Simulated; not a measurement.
This script for energies of removing a hydrogen of C2H7AsSi, SMILES C1[SiH2]C[AsH]1 with the program, Python API holds a mistake.

`bde_c2h7assi.py`
```python
'''Cost of removing each kind of hydrogen from C2H7AsSi, fragments frozen.'''

import dft


def energy(molecule, charge=0, unpaired=0):
    calc = molecule.calculation().functional('R2SCAN0')
    if charge:
        calc = calc.charge(charge)
    if unpaired:
        calc = calc.spin('collinear', total=unpaired)
    report = calc.run(threads=1).report
    if report['published_state_doubts']:
        print('  doubts:', report['published_state_doubts'])
    return report['free_energy_ev']

def without(molecule, index):
    rest = dft.Crystal.molecule()
    for i, site in enumerate(molecule.cartesian_sites):
        if i != index:
            rest = rest.atom(site.symbol, site.position_ang)
    return rest

mol = (
    dft.Crystal.molecule()
    .atom('C', [-1.0729, 0.2041, -0.6006])
    .atom('Si', [-0.3928, -0.6898, 0.8158])
    .atom('C', [1.1251, 0.288, 0.4649])
    .atom('As', [0.5698, 1.2864, -1.1024])
    .atom('H', [-1.44, -0.4341, -1.4494])
    .atom('H', [-1.9358, 0.9381, -0.2756])
    .atom('H', [-0.194, -2.1136, 0.518])
    .atom('H', [-0.9708, -0.3087, 2.0932])
    .atom('H', [2.0188, -0.3533, 0.2654])
    .atom('H', [1.3891, 0.9781, 1.3398])
    .atom('H', [0.9689, 0.1479, -2.0484])
)

whole = energy(mol, 0)
hydrogen = energy(dft.Crystal.molecule().atom('H', (0, 0, 0)), 0, 1)
print(f'E(molecule) = {whole:.5f} eV, E(H) = {hydrogen:.5f} eV')
for index in [9, 7, 10]:
    radical = energy(without(mol, index), 0, 1)
    print(f'H{index}: homolysis {96.485332 * (radical + hydrogen - whole):.1f} kJ/mol')
    anion = energy(without(mol, index), -1)
    print(f'H{index}: loss of a proton {96.485332 * (anion - whole):.1f} kJ/mol')
```

```console
$ python bde_c2h7assi.py
Traceback (most recent call last):
  File "bde_c2h7assi.py", line 39, in <module>
    whole = energy(mol, 0)
  File "bde_c2h7assi.py", line 12, in energy
    report = calc.run(threads=1).report
             ~~~~~~~~^^^^^^^^^^^
  ...
dft.RefusalError: crystal.periodic: [false, false, false] — plane waves serve no molecule in free space; run it in a periodic box (the manual's SCF settings, § Molecules in a box). Leave crystal.periodic out and type crystal.lattice, kpoints, scf.occupations.method, an open shell's moments and, for an ion, output.charged_corrections. Or set basis.gaussian
$ echo $?
1
```
(Library frames cut from the traceback.)

What is wrong, and how is it mended?

The fault: no basis is stated. The correction:

Script `bde_c2h7assi.py`:
```python
'''Cost of removing each kind of hydrogen from C2H7AsSi, fragments frozen.'''

import dft


def energy(molecule, charge=0, unpaired=0):
    calc = molecule.calculation().basis(gaussian='cc-pVDZ').functional('R2SCAN0')
    if charge:
        calc = calc.charge(charge)
    if unpaired:
        calc = calc.spin('collinear', total=unpaired)
    report = calc.run(threads=1).report
    if report['published_state_doubts']:
        print('  doubts:', report['published_state_doubts'])
    return report['free_energy_ev']

def without(molecule, index):
    rest = dft.Crystal.molecule()
    for i, site in enumerate(molecule.cartesian_sites):
        if i != index:
            rest = rest.atom(site.symbol, site.position_ang)
    return rest

mol = (
    dft.Crystal.molecule()
    .atom('C', [-1.0729, 0.2041, -0.6006])
    .atom('Si', [-0.3928, -0.6898, 0.8158])
    .atom('C', [1.1251, 0.288, 0.4649])
    .atom('As', [0.5698, 1.2864, -1.1024])
    .atom('H', [-1.44, -0.4341, -1.4494])
    .atom('H', [-1.9358, 0.9381, -0.2756])
    .atom('H', [-0.194, -2.1136, 0.518])
    .atom('H', [-0.9708, -0.3087, 2.0932])
    .atom('H', [2.0188, -0.3533, 0.2654])
    .atom('H', [1.3891, 0.9781, 1.3398])
    .atom('H', [0.9689, 0.1479, -2.0484])
)

whole = energy(mol, 0)
hydrogen = energy(dft.Crystal.molecule().atom('H', (0, 0, 0)), 0, 1)
print(f'E(molecule) = {whole:.5f} eV, E(H) = {hydrogen:.5f} eV')
for index in [9, 7, 10]:
    radical = energy(without(mol, index), 0, 1)
    print(f'H{index}: homolysis {96.485332 * (radical + hydrogen - whole):.1f} kJ/mol')
    anion = energy(without(mol, index), -1)
    print(f'H{index}: loss of a proton {96.485332 * (anion - whole):.1f} kJ/mol')
```

With that change:

```console
$ python bde_c2h7assi.py
E(molecule) = -70902.15718 eV, E(H) = -13.58463 eV
H9: homolysis 427.6 kJ/mol
H9: loss of a proton 1716.7 kJ/mol
H7: homolysis 372.9 kJ/mol
H7: loss of a proton 1643.9 kJ/mol
H10: homolysis 301.1 kJ/mol
H10: loss of a proton 1580.9 kJ/mol
```

Caveats:
- Total energies depend on the basis set; only differences at equal settings carry meaning.
- The geometry is a force-field or estimated start, not a minimum of this method, and the basis set is short of its limit. All parts are taken at fixed geometry, without zero-point energy.
- Anions want diffuse functions, which this basis lacks.
- Wall time of the script: 83 s on 1 thread of Arm Neoverse V2, with other jobs on the host, peak memory 0.44 GiB.

(Lines on the test bed's own set-up are left out of the output.)
